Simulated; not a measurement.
**Monolayer BeTe (honeycomb type, a generated structure): what a tunnelling microscope would see**

Aim: relax monolayer BeTe (honeycomb type, a generated structure), then simulate its STM images at several biases.

Program: an electronic-structure code. Level of theory: DFT PBE+D3(BJ), scalar-relativistic, plane waves, PAW. These are calculated values, not measurements.

## Step 1: The structure to begin with

Symmetry: P3m1, No. 156, trigonal system. Conventional cell: a = 3.971 Å, b = 3.971 Å, c = 17.468 Å, α = 90.00°, β = 90.00°, γ = 120.00°. Around Be (site symmetry 3m) lie 3 Te at 2.34 Å. Te (site symmetry 3m) has 3 Be at 2.34 Å as nearest neighbours.

Structure file:

```
Be Te
1.0
     3.97111    0.00000    0.00000
    -1.98556    3.43908    0.00000
     0.00000    0.00000   17.46800
Be Te
1 1
Direct
  0.33333 0.66667 0.51340
  0.66667 0.33333 0.48660
```

Free-standing sheet.

## Step 2: Relaxing the sheet and its cell in the plane

input.yaml

```yaml
crystal:
  lattice:
    - [3.97111168, 0.0, 0.0]
    - [-1.98555584, 3.4390836, 0.0]
    - [0.0, 0.0, 17.4680001735]
  atoms:
    - { symbol: Be, position: [0.33333333, 0.66666667, 0.5133959288] }
    - { symbol: Te, position: [0.66666667, 0.33333333, 0.4866040712] }
basis:
  ecutwfc: 420.0
  fft_grid_basis: typed
kpoints:
  mp_grid: { grid: [12, 12, 1] }
hamiltonian:
  xc: pbe
  dispersion: d3bj
  pseudopotentials: { kind: paw }
scf:
  occupations: { method: gaussian, width: 0.05 }
output:
  forces: true
  eigenvalues: true
  stress: true
efield:
  axis: 3
  dipole_correction: true
  ramp_width: 0.04
relax:
  adjacent_minimum: "off"
  f_tol: 0.02
  max_steps: 60
  cell: { fix: [c, alpha, beta], stress_tol: 0.05 }
```

Run with:

```console
$ dft run input.yaml --threads 1 --pin off --max-ram 2211MiB --backend cpu --events-out ev --progress --plain --runs-dir out
```

Standard output:

```text
Warning: RAYON_NUM_THREADS=1 ignored (pool sized by the plan → 1); use --threads N
Engine: dft, aarch64-unknown-linux-gnu
Pseudopotentials: kind: paw
Pseudopotential: Be, paw, valence charge 2, recommended cutoff 420 eV (normal), Be.paw
Pseudopotential: Te, paw, valence charge 16, recommended cutoff 420 eV (normal), Te.paw
Functional definition: PBE
  parameter kappa = 0.804
  parameter beta = 0.06672455060314922
  exchange = pbe_x(kappa = kappa, mu = beta*pi^2/3)
  correlation = pbe_c(beta = beta)
Crystal: 2 atoms, lattice volume = 238.560 Å³
Basis set: ecut = 420 eV, 4703 PW (Γ), exchange–correlation on 54×54×240 points (8 copies of the dense FFT grid, shifted against one another)
Bands: 13, of which v1, the nominal top of the filled ones, is band 9 counted from 1 (8 counted from 0)
Symmetry: 6 space group operations
Space group: P3m1 (ITA 156), of the structure as read, at distance tolerance 6.2e-5 Å
k-points: 19 of 144 (time reversal used)
Non-local potential: Be, projectors of the file, l = 0: 2, l = 1: 2, l = 2: 1
Non-local potential: Te, projectors of the file, l = 0: 2, l = 1: 2, l = 2: 2, l = 3: 2
PAW form: soft (Blöchl's): semilocal exchange-correlation on the pseudo side does not see the compensation charge
PAW one-centre angular grid: Be, 110 points (default); XC on 64 Gauss nodes
PAW one-centre angular grid: Te, 590 points (default); XC on 64 Gauss nodes
Initial density: superposition of atomic densities (neutral atoms: chi_scale 0, normalization atom), corrected by the library's trained network
Initial wavefunctions: pseudopotential atomic-orbital guess
Functional: x = pbe(κ = 0.804, μ = 0.2195149727645171), c = pbe(β = 0.06672455060314922)
SCF iter   1: F=—  HF=-7073.194291 eV  |F-HF|=—  |Δ(HF+E_count)|=         —  Δρ=7.06e-4  dr2=4.20e-3  ethr=1.77e-3  p=0.070 e·Å  D=5.29e-2 V/Å  ΔV_dip=-0.92 eV  dr2_dipole=1.08e-3  V_vac-E_F(+/−)=3.61/4.53 eV  ⟨swp⟩=10.2  Hψ=2012  notcnv=0
efield: sawtooth ramp at fractional position 0.9800 (placed from the atoms, in the widest stretch of the axis that holds none; the zero of the levels goes with the place), width 0.0400; the density the first Hamiltonian is built on has a dipole p = 0.070 e·Å; the dipole correction subtracts the counter field D = 5.29e-2 V/Å, which shifts the + side's vacuum level by -0.92 eV against the − side's; the planar-averaged density in the ramp window peaks in size at 2.0e-5 e/Å³
preconditioner: auto → none  [insulator: Δε(μ)=3.014 eV  Ē_g=9.238 eV  σ=0.050 eV  W_gap=1.00  n_scr=8 (ndim 8)  ℏωp=6.8 eV  f_vac=0.729  D(μ)=0.00/eV (n_scr^D=0)  ε∞_Penn≈1.5]
SCF iter   2: F=—  HF=-7073.195071 eV  |F-HF|=—  |Δ(HF+E_count)|=   7.80e-4  Δρ=5.15e-4  dr2=2.59e-3  ethr=2.33e-5  p=0.043 e·Å  D=3.26e-2 V/Å  ΔV_dip=-0.57 eV  dr2_dipole=1.87e-4  V_vac-E_F(+/−)=3.84/4.41 eV  ⟨swp⟩=2.6  Hψ=600  notcnv=0
SCF iter   3: F=—  HF=-7073.194869 eV  |F-HF|=—  |Δ(HF+E_count)|=   2.02e-4  Δρ=2.59e-4  dr2=7.18e-4  ethr=1.44e-5  p=0.051 e·Å  D=3.89e-2 V/Å  ΔV_dip=-0.68 eV  dr2_dipole=1.95e-4  V_vac-E_F(+/−)=3.80/4.48 eV  ⟨swp⟩=2.6  Hψ=420  notcnv=0
SCF iter   4: F=—  HF=-7073.194831 eV  |F-HF|=—  |Δ(HF+E_count)|=   3.85e-5  Δρ=9.87e-5  dr2=6.39e-5  ethr=3.99e-6  p=0.046 e·Å  D=3.48e-2 V/Å  ΔV_dip=-0.61 eV  dr2_dipole=1.74e-5  V_vac-E_F(+/−)=3.85/4.45 eV  ⟨swp⟩=2.2  Hψ=314  notcnv=0
SCF iter   5: F=—  HF=-7073.194853 eV  |F-HF|=—  |Δ(HF+E_count)|=   2.19e-5  Δρ=3.99e-5  dr2=5.92e-6  ethr=3.55e-7  p=0.043 e·Å  D=3.30e-2 V/Å  ΔV_dip=-0.58 eV  dr2_dipole=6.60e-7  V_vac-E_F(+/−)=3.87/4.45 eV  ⟨swp⟩=2.1  Hψ=316  notcnv=0
SCF iter   6: F=—  HF=-7073.194873 eV  |F-HF|=—  |Δ(HF+E_count)|=   2.03e-5  Δρ=1.13e-5  dr2=3.86e-7  ethr=3.29e-8  p=0.043 e·Å  D=3.24e-2 V/Å  ΔV_dip=-0.57 eV  dr2_dipole=7.46e-9  V_vac-E_F(+/−)=3.88/4.44 eV  ⟨swp⟩=2.1  Hψ=350  notcnv=0
iter 7 did not close the SCF: its close was put off until two iterations running show no level that it waits for move by more than its bar (scf_convergence_deferred on its scf_iter line)
SCF iter   7: F=-7073.194877 eV  HF=-7073.194877 eV  |F-HF|=5.70e-8  |Δ(HF+E_count)|=   3.37e-6  Δρ=1.91e-6  dr2=2.17e-8  ethr=5.56e-10  p=0.043 e·Å  D=3.23e-2 V/Å  ΔV_dip=-0.56 eV  dr2_dipole=2.71e-9  V_vac-E_F(+/−)=3.88/4.44 eV  ⟨swp⟩=10.9  Hψ=1419  notcnv=0
iter 8 did not close the SCF: its close was put off until two iterations running show no level that it waits for move by more than its bar (scf_convergence_deferred on its scf_iter line)
SCF iter   8: F=-7073.194877 eV  HF=-7073.194877 eV  |F-HF|=5.00e-11  |Δ(HF+E_count)|=   7.16e-8  Δρ=4.14e-7  dr2=8.53e-10  ethr=1.21e-10  p=0.043 e·Å  D=3.23e-2 V/Å  ΔV_dip=-0.56 eV  dr2_dipole=7.42e-11  V_vac-E_F(+/−)=3.88/4.44 eV  ⟨swp⟩=5.2  Hψ=1100  notcnv=0
iter 9 did not close the SCF: its close was put off until two iterations running show no level that it waits for move by more than its bar (scf_convergence_deferred on its scf_iter line)
SCF iter   9: F=-7073.194877 eV  HF=-7073.194877 eV  |F-HF|=1.64e-11  |Δ(HF+E_count)|=  4.55e-10  Δρ=4.25e-8  dr2=3.68e-12  ethr=4.74e-12  p=0.043 e·Å  D=3.23e-2 V/Å  ΔV_dip=-0.56 eV  dr2_dipole=1.42e-13  V_vac-E_F(+/−)=3.88/4.44 eV  ⟨swp⟩=1.5  Hψ=694  notcnv=0
SCF iter  10: F=-7073.194877 eV  HF=-7073.194877 eV  |F-HF|=9.09e-13  |Δ(HF+E_count)|=  2.46e-11  Δρ=5.39e-9  dr2=1.03e-13  ethr=1.00e-12  p=0.043 e·Å  D=3.23e-2 V/Å  ΔV_dip=-0.56 eV  dr2_dipole=3.52e-15  V_vac-E_F(+/−)=3.88/4.44 eV  ⟨swp⟩=1.0  Hψ=570  notcnv=0
SCF 1 converged in 10 iterations: F = -7073.194877 eV  dr2 = 1.03e-13
relax step   1: F+E_penalty+E_count = -7073.19487665 eV  Δ(F+E_penalty+E_count) = +0.000e0 eV  max|allowed force component| = 2.970e-1 eV/Å  Δτ_max = 0.0000 Å  P = -0.065 GPa  Ω = 238.560 Å³  fix = [c, alpha, beta]  reactions: c -0.095 GPa  (10 SCF iters, dr2 threshold 1.00e-7 eV, accepted)
Crystal: 2 atoms, lattice volume = 241.426 Å³
Basis set: ecut = 420 eV, 4715 PW (Γ), exchange–correlation on 54×54×240 points (8 copies of the dense FFT grid, shifted against one another)
Initial density: handed on by an earlier stage of this run
Initial wavefunctions: those handed on with the density
iter 1 solved again at ethr=3.55e-5 eV; its pass at ethr=3.10e-3 eV (dr2=6.39e-3 eV) is discarded
SCF iter   1: F=—  HF=-7073.226014 eV  |F-HF|=—  |Δ(HF+E_count)|=         —  Δρ=1.44e-3  dr2=6.68e-3  ethr=3.55e-5  p=0.043 e·Å  D=3.23e-2 V/Å  ΔV_dip=-0.56 eV  dr2_dipole=6.82e-4  V_vac-E_F(+/−)=3.81/4.37 eV  ⟨swp⟩=1.9  Hψ=2191  notcnv=0
efield: sawtooth ramp at fractional position 0.9800 (handed on by an earlier solve), width 0.0400; the density the first Hamiltonian is built on has a dipole p = 0.043 e·Å; the dipole correction subtracts the counter field D = 3.23e-2 V/Å, which shifts the + side's vacuum level by -0.56 eV against the − side's; the planar-averaged density in the ramp window peaks in size at 2.9e-6 e/Å³
preconditioner: auto → none  [insulator: Δε(μ)=3.094 eV  Ē_g=9.352 eV  σ=0.050 eV  W_gap=1.00  n_scr=8 (ndim 8)  ℏωp=6.8 eV  f_vac=0.731  D(μ)=0.00/eV (n_scr^D=0)  ε∞_Penn≈1.5]
SCF iter   2: F=—  HF=-7073.227762 eV  |F-HF|=—  |Δ(HF+E_count)|=   1.75e-3  Δρ=8.20e-4  dr2=2.94e-3  ethr=3.55e-5  p=0.022 e·Å  D=1.63e-2 V/Å  ΔV_dip=-0.28 eV  dr2_dipole=2.64e-4  V_vac-E_F(+/−)=4.01/4.30 eV  ⟨swp⟩=2.2  Hψ=384  notcnv=0
SCF iter   3: F=—  HF=-7073.228231 eV  |F-HF|=—  |Δ(HF+E_count)|=   4.69e-4  Δρ=4.95e-4  dr2=1.64e-3  ethr=1.64e-5  p=0.033 e·Å  D=2.50e-2 V/Å  ΔV_dip=-0.44 eV  dr2_dipole=3.04e-4  V_vac-E_F(+/−)=3.96/4.40 eV  ⟨swp⟩=3.0  Hψ=526  notcnv=0
SCF iter   4: F=—  HF=-7073.228247 eV  |F-HF|=—  |Δ(HF+E_count)|=   1.65e-5  Δρ=9.61e-5  dr2=2.16e-5  ethr=9.13e-6  p=0.025 e·Å  D=1.86e-2 V/Å  ΔV_dip=-0.32 eV  dr2_dipole=2.99e-7  V_vac-E_F(+/−)=4.04/4.36 eV  ⟨swp⟩=2.2  Hψ=315  notcnv=0
SCF iter   5: F=—  HF=-7073.228235 eV  |F-HF|=—  |Δ(HF+E_count)|=   1.28e-5  Δρ=1.56e-5  dr2=7.90e-7  ethr=1.20e-7  p=0.025 e·Å  D=1.88e-2 V/Å  ΔV_dip=-0.33 eV  dr2_dipole=5.42e-10  V_vac-E_F(+/−)=4.03/4.36 eV  ⟨swp⟩=2.0  Hψ=327  notcnv=0
SCF iter   6: F=-7073.228235 eV  HF=-7073.228235 eV  |F-HF|=1.89e-9  |Δ(HF+E_count)|=   6.07e-7  Δρ=4.32e-6  dr2=5.01e-8  ethr=1.11e-9  p=0.025 e·Å  D=1.89e-2 V/Å  ΔV_dip=-0.33 eV  dr2_dipole=1.01e-10  V_vac-E_F(+/−)=4.03/4.36 eV  ⟨swp⟩=8.1  Hψ=1277  notcnv=0
SCF 2 converged in 6 iterations: F = -7073.228235 eV  dr2 = 5.01e-8
relax step   2: F+E_penalty+E_count = -7073.22823518 eV  Δ(F+E_penalty+E_count) = -3.336e-2 eV  max|allowed force component| = 1.032e-1 eV/Å  Δτ_max = 0.0907 Å  P = -0.025 GPa  Ω = 241.426 Å³  energy of the carried Pulay correction = -7.525e-5 eV  fix = [c, alpha, beta]  reactions: c -0.021 GPa  (6 SCF iters, dr2 threshold 2.00e-7 eV, accepted)
Crystal: 2 atoms, lattice volume = 242.800 Å³
Basis set: ecut = 420 eV, 4739 PW (Γ), exchange–correlation on 54×54×240 points (8 copies of the dense FFT grid, shifted against one another)
iter 1 solved again at ethr=8.35e-6 eV; its pass at ethr=3.10e-3 eV (dr2=1.50e-3 eV) is discarded
SCF iter   1: F=—  HF=-7073.234507 eV  |F-HF|=—  |Δ(HF+E_count)|=         —  Δρ=7.32e-4  dr2=1.53e-3  ethr=8.35e-6  p=0.025 e·Å  D=1.89e-2 V/Å  ΔV_dip=-0.33 eV  dr2_dipole=1.55e-4  V_vac-E_F(+/−)=4.00/4.33 eV  ⟨swp⟩=2.9  Hψ=2163  notcnv=0
efield: sawtooth ramp at fractional position 0.9800 (handed on by an earlier solve), width 0.0400; the density the first Hamiltonian is built on has a dipole p = 0.025 e·Å; the dipole correction subtracts the counter field D = 1.89e-2 V/Å, which shifts the + side's vacuum level by -0.33 eV against the − side's; the planar-averaged density in the ramp window peaks in size at 2.7e-6 e/Å³
preconditioner: auto → none  [insulator: Δε(μ)=3.075 eV  Ē_g=9.404 eV  σ=0.050 eV  W_gap=1.00  n_scr=8 (ndim 8)  ℏωp=6.7 eV  f_vac=0.731  D(μ)=0.00/eV (n_scr^D=0)  ε∞_Penn≈1.5]
SCF iter   2: F=—  HF=-7073.234961 eV  |F-HF|=—  |Δ(HF+E_count)|=   4.54e-4  Δρ=4.11e-4  dr2=6.59e-4  ethr=8.35e-6  p=0.015 e·Å  D=1.12e-2 V/Å  ΔV_dip=-0.20 eV  dr2_dipole=5.49e-5  V_vac-E_F(+/−)=4.09/4.29 eV  ⟨swp⟩=2.2  Hψ=336  notcnv=0
SCF iter   3: F=—  HF=-7073.235089 eV  |F-HF|=—  |Δ(HF+E_count)|=   1.28e-4  Δρ=2.36e-4  dr2=3.55e-4  ethr=3.66e-6  p=0.021 e·Å  D=1.53e-2 V/Å  ΔV_dip=-0.27 eV  dr2_dipole=6.52e-5  V_vac-E_F(+/−)=4.07/4.33 eV  ⟨swp⟩=2.9  Hψ=449  notcnv=0
SCF iter   4: F=—  HF=-7073.235102 eV  |F-HF|=—  |Δ(HF+E_count)|=   1.26e-5  Δρ=4.40e-5  dr2=4.72e-6  ethr=1.97e-6  p=0.016 e·Å  D=1.23e-2 V/Å  ΔV_dip=-0.21 eV  dr2_dipole=6.41e-8  V_vac-E_F(+/−)=4.10/4.31 eV  ⟨swp⟩=2.2  Hψ=314  notcnv=0
SCF iter   5: F=—  HF=-7073.235075 eV  |F-HF|=—  |Δ(HF+E_count)|=   2.71e-5  Δρ=9.26e-6  dr2=2.77e-7  ethr=2.62e-8  p=0.017 e·Å  D=1.24e-2 V/Å  ΔV_dip=-0.22 eV  dr2_dipole=7.05e-10  V_vac-E_F(+/−)=4.10/4.31 eV  ⟨swp⟩=2.0  Hψ=320  notcnv=0
iter 6 did not close the SCF: its close was put off until two iterations running show no level that it waits for move by more than its bar (scf_convergence_deferred on its scf_iter line)
SCF iter   6: F=-7073.235075 eV  HF=-7073.235075 eV  |F-HF|=4.32e-9  |Δ(HF+E_count)|=   1.90e-7  Δρ=2.00e-6  dr2=9.53e-9  ethr=1.11e-9  p=0.017 e·Å  D=1.24e-2 V/Å  ΔV_dip=-0.22 eV  dr2_dipole=1.31e-10  V_vac-E_F(+/−)=4.10/4.31 eV  ⟨swp⟩=7.6  Hψ=1211  notcnv=0
iter 7 did not close the SCF: its close was put off until two iterations running show no level that it waits for move by more than its bar (scf_convergence_deferred on its scf_iter line)
SCF iter   7: F=-7073.235075 eV  HF=-7073.235075 eV  |F-HF|=3.34e-10  |Δ(HF+E_count)|=   6.13e-9  Δρ=4.74e-7  dr2=2.70e-10  ethr=5.29e-11  p=0.017 e·Å  D=1.24e-2 V/Å  ΔV_dip=-0.22 eV  dr2_dipole=1.11e-12  V_vac-E_F(+/−)=4.10/4.31 eV  ⟨swp⟩=2.4  Hψ=741  notcnv=0
SCF iter   8: F=-7073.235075 eV  HF=-7073.235075 eV  |F-HF|=1.18e-11  |Δ(HF+E_count)|=  3.81e-10  Δρ=6.08e-8  dr2=5.75e-12  ethr=1.50e-12  p=0.017 e·Å  D=1.24e-2 V/Å  ΔV_dip=-0.22 eV  dr2_dipole=6.51e-14  V_vac-E_F(+/−)=4.10/4.31 eV  ⟨swp⟩=1.0  Hψ=633  notcnv=0
SCF 3 converged in 8 iterations: F = -7073.235075 eV  dr2 = 5.75e-12
relax step   3: F+E_penalty+E_count = -7073.23507505 eV  Δ(F+E_penalty+E_count) = -6.840e-3 eV  max|allowed force component| = 5.292e-2 eV/Å  Δτ_max = 0.0475 Å  P = -0.040 GPa  Ω = 242.800 Å³  energy of the carried Pulay correction = -1.110e-4 eV  fix = [c, alpha, beta]  reactions: c -0.008 GPa  (8 SCF iters, dr2 threshold 2.00e-7 eV, accepted)
[... 12 lines left out ...]
relax step   4: F+E_penalty+E_count = -7073.23906654 eV  Δ(F+E_penalty+E_count) = -3.991e-3 eV  max|allowed force component| = 8.043e-3 eV/Å  Δτ_max = 0.0752 Å  P = -0.018 GPa  Ω = 243.296 Å³  energy of the carried Pulay correction = -1.239e-4 eV  fix = [c, alpha, beta]  reactions: c -0.002 GPa  (6 SCF iters, dr2 threshold 1.75e-7 eV, accepted)
Initial wavefunctions: pseudopotential atomic-orbital guess (no wavefunctions were taken with the density)
iter 1 solved again at ethr=3.10e-6 eV; its pass at ethr=3.10e-3 eV (dr2=5.58e-4 eV) is discarded
SCF iter   1: F=—  HF=-7073.237614 eV  |F-HF|=—  |Δ(HF+E_count)|=         —  Δρ=8.31e-5  dr2=3.69e-7  ethr=3.10e-6  p=0.004 e·Å  D=2.63e-3 V/Å  ΔV_dip=-0.05 eV  dr2_dipole=7.02e-11  V_vac-E_F(+/−)=4.19/4.23 eV  ⟨swp⟩=3.3  Hψ=2599  notcnv=0
efield: sawtooth ramp at fractional position 0.9800 (handed on by an earlier solve), width 0.0400; the density the first Hamiltonian is built on has a dipole p = 0.004 e·Å; the dipole correction subtracts the counter field D = 2.63e-3 V/Å, which shifts the + side's vacuum level by -0.05 eV against the − side's; the planar-averaged density in the ramp window peaks in size at 2.9e-6 e/Å³
eigensolver tolerance schedule: the retry pair's looser diagonalisation over-reported the residual by 1512.36 of it (diagonalisation noise at an unbounded share of the residual, at the tolerance the schedule requests for it); recorded, not acted on — ethr = c·dr2/N_el stays at c = 1.0e-1
preconditioner: auto → none  [insulator: Δε(μ)=3.053 eV  Ē_g=9.439 eV  σ=0.050 eV  W_gap=1.00  n_scr=8 (ndim 8)  ℏωp=6.7 eV  f_vac=0.730  D(μ)=0.00/eV (n_scr^D=0)  ε∞_Penn≈1.5]
SCF iter   2: F=—  HF=-7073.238655 eV  |F-HF|=—  |Δ(HF+E_count)|=   1.04e-3  Δρ=4.15e-5  dr2=9.23e-8  ethr=2.05e-9  p=0.004 e·Å  D=2.63e-3 V/Å  ΔV_dip=-0.05 eV  dr2_dipole=1.02e-10  V_vac-E_F(+/−)=4.19/4.23 eV  ⟨swp⟩=3.5  Hψ=480  notcnv=0
SCF iter   3: F=—  HF=-7073.239188 eV  |F-HF|=—  |Δ(HF+E_count)|=   5.33e-4  Δρ=1.87e-6  dr2=1.26e-8  ethr=5.13e-10  p=0.004 e·Å  D=2.62e-3 V/Å  ΔV_dip=-0.05 eV  dr2_dipole=2.03e-9  V_vac-E_F(+/−)=4.19/4.23 eV  ⟨swp⟩=3.5  Hψ=446  notcnv=0
SCF iter   4: F=—  HF=-7073.239190 eV  |F-HF|=—  |Δ(HF+E_count)|=   2.46e-6  Δρ=9.05e-7  dr2=4.15e-9  ethr=7.01e-11  p=0.004 e·Å  D=2.64e-3 V/Å  ΔV_dip=-0.05 eV  dr2_dipole=6.36e-10  V_vac-E_F(+/−)=4.19/4.23 eV  ⟨swp⟩=3.0  Hψ=485  notcnv=0
SCF iter   5: F=—  HF=-7073.239191 eV  |F-HF|=—  |Δ(HF+E_count)|=   4.64e-7  Δρ=4.93e-7  dr2=2.84e-10  ethr=2.30e-11  p=0.004 e·Å  D=2.63e-3 V/Å  ΔV_dip=-0.05 eV  dr2_dipole=2.84e-14  V_vac-E_F(+/−)=4.19/4.23 eV  ⟨swp⟩=2.2  Hψ=302  notcnv=0
SCF iter   6: F=-7073.239191 eV  HF=-7073.239191 eV  |F-HF|=2.26e-8  |Δ(HF+E_count)|=   5.02e-7  Δρ=6.01e-8  dr2=8.89e-12  ethr=1.00e-12  p=0.004 e·Å  D=2.63e-3 V/Å  ΔV_dip=-0.05 eV  dr2_dipole=6.32e-14  V_vac-E_F(+/−)=4.19/4.23 eV  ⟨swp⟩=6.7  Hψ=1516  notcnv=0
SCF 5 converged in 6 iterations: F = -7073.239191 eV  dr2 = 8.89e-12
relax step   5: F+E_penalty+E_count = -7073.23919132 eV  Δ(F+E_penalty+E_count) = -1.248e-4 eV  max|allowed force component| = 8.055e-3 eV/Å  Δτ_max = 0.0000 Å  P = -0.018 GPa  Ω = 243.296 Å³  fix = [c, alpha, beta]  reactions: c -0.002 GPa  stress off target by 2.58e-2 GPa on what of the cell is left free  SCF on the basis re-selected at this cell (its energy is not comparable with the rows above)  (6 SCF iters)
basis re-selected at this cell: Δ(F+E_penalty+E_count) = -1.248e-4 eV, ΔP = -0.000 GPa vs the last step (what re-selecting the basis moved, of the pressure what is left beyond the Pulay correction that the steps carried, after the strain that the cell walked since its last selection, with what the two solves' SCF thresholds leave and, on support functions, any second-order correction that the steps lacked; it is no measure of the basis error at this ecutwfc). This SCF's stress stands 2.58e-2 GPa from its target on what of the cell is left free (relax.cell.stress_tol is 5.00e-2 GPa) and its largest allowed force component is 8.06e-3 eV/Å (relax.f_tol is 2.00e-2 eV/Å): within both
SCF converged after 6 iterations
Free energy (F): -7073.239191 eV
Harris-Foulkes:  -7073.239191 eV  (|F-HF|=2.26e-8)
Internal energy: -7073.239191 eV  (E = F + TS)
E sigma→0 (E₀):  -7073.239191 eV
Fermi energy:    -1.913179 eV
Dipole field:    D = 0.002630 V/Å  (p = 0.003537 e·Å, saw-weighted, corrected)
Work function:   Φ+ = 4.1880 eV   Φ− = 4.2340 eV
Levels:          The Fermi level and band energies are counted from a zero that moves with the ramp; work functions are not
--- Per-component energies (eV) ---
  E_band       = -449.025138
  E_kinetic    = 198.631674
  E_local      = -6205.270337  (includes V_loc(G=0)·N_el)
  E_nonlocal   = -304.693938
  E_hartree    = 3184.122106
  E_xc         = -142.421640
  E_vxc        = -122.789464  (∫ρ·V_xc dr)
  E_paw        = -4722.946786  (= ΣΔE_a)
  E_vpaw       = -383.148092  (= ΣTr[D̂ρ^β])
  E_aug_tail   = -0.000184  (compensation charges beyond the density's cutoff)
  E_efield     = 0.000005  (sawtooth field / dipole correction)
  E_vefield    = 0.000769  (∫n·V_field dr)
  E_ewald      = 919.626665
  E_disp       = -0.286755  (pairwise vdW)
  E_smearing   = -0.000000  (= −TS)
  E_closure    = -0.000000  (closes the sum)
  Σ components = -7073.239191   (vs F -7073.239191, Δ=0.00e0)
--- Forces (eV/Å), atoms counted from 1 ---
  atom   1  Be     0.00000000    -0.00000000    -0.00805220
  atom   2  Te    -0.00000000    -0.00000000     0.00805790
  max |Σ_I F_I| component: 5.70e-6 eV/Å
--- Stress (GPa, compression-positive) ---
       -0.025804       0.000000       0.000000
        0.000000      -0.025804       0.000000
        0.000000       0.000000      -0.001963
  P = ⅓ Tr σ = -0.0179 GPa (-0.179 kbar)
--- Band table (eV; the first three rows and the last of 19) ---
  k-point 0: bands = ["-38.9548", "-38.9548", "-38.8683", "-38.8683", "-38.8632", "-14.3141", "-5.3011", "-3.8848", "-3.8848", "0.4117", "1.4162", "1.4907", "1.4907"]
  k-point 1: bands = ["-38.9547", "-38.9545", "-38.8684", "-38.8683", "-38.8631", "-14.2651", "-5.2310", "-4.3055", "-4.0178", "0.6333", "1.3932", "1.7414", "1.7791"]
  k-point 2: bands = ["-38.9544", "-38.9535", "-38.8686", "-38.8684", "-38.8627", "-14.1242", "-5.2194", "-5.0252", "-4.3361", "0.6947", "1.5380", "2.3368", "2.5598"]
  k-point 18: bands = ["-38.9509", "-38.9508", "-38.8694", "-38.8692", "-38.8609", "-13.2394", "-7.3748", "-6.8802", "-3.4399", "-0.3864", "2.8914", "3.4179", "4.3198"]
--- Relaxed structure (4 steps of the walk, 4 accepted, 1 SCFs on fresh bases) ---
  F+E_penalty+E_count = -7073.23919132 eV   max|allowed force component| = 8.055e-3 eV/Å   (the final SCF, on the basis selected at the relaxed cell)
  cell:  # Å, volume = 243.2964 Å³
    - [4.010337759478587, 1.4516564710653734e-18, 1.5958742988192825e-81]
    - [-2.0051688797392937, 3.4730543774644245, 1.913520062320205e-80]
    - [7.019881272398709e-81, 1.012455917807657e-79, 17.4680001735]
  atoms:
    - { symbol: Be, position: [0.33333333333333337, 0.6666666666666666, 0.501181496788983] }
    - { symbol: Te, position: [0.6666666666666666, 0.3333333333333333, 0.49881850321101706] }
```

Run time: 62 s. Hardware: 1 thread of Arm Neoverse N1, shared host; peak memory 0.41 GiB.

Relaxation path:

```
step  energy from step 1 (eV/cell)  largest force component (eV/Å)
   1                        0.0000                          0.2970
   2                       -0.0334                          0.1032
   3                       -0.0402                          0.0529
   4                       -0.0442                          0.0080
   5                       -0.0443                          0.0081
```

Step 1 is the start. Step 5 repeats the geometry before it on a plane-wave basis chosen anew for that cell, so its energy need not be comparable with the rows above.

|  | before | after | change |
| --- | --- | --- | --- |
| a (Å) | 3.971 | 4.010 | +1.0 % |
| b (Å) | 3.971 | 4.010 | +1.0 % |
| γ (°) | 120.00 | 120.00 | +0.0 % |
| thickness between outer atoms (Å) | 0.468 | 0.041 | -91.2 % |

A dipole layer in the vacuum cancels the field that periodic copies would set up if the slab's two faces differ.

From the log: gap on the mesh 3.05 eV.

## Step 3: The cell for the images

Clean surface before relaxation. Its planes from the bottom up:

```tsv
plane	atoms per cell	height over the lowest (Å)
1	BeTe	0.00
```

(Part 1 of 2 ends here.)
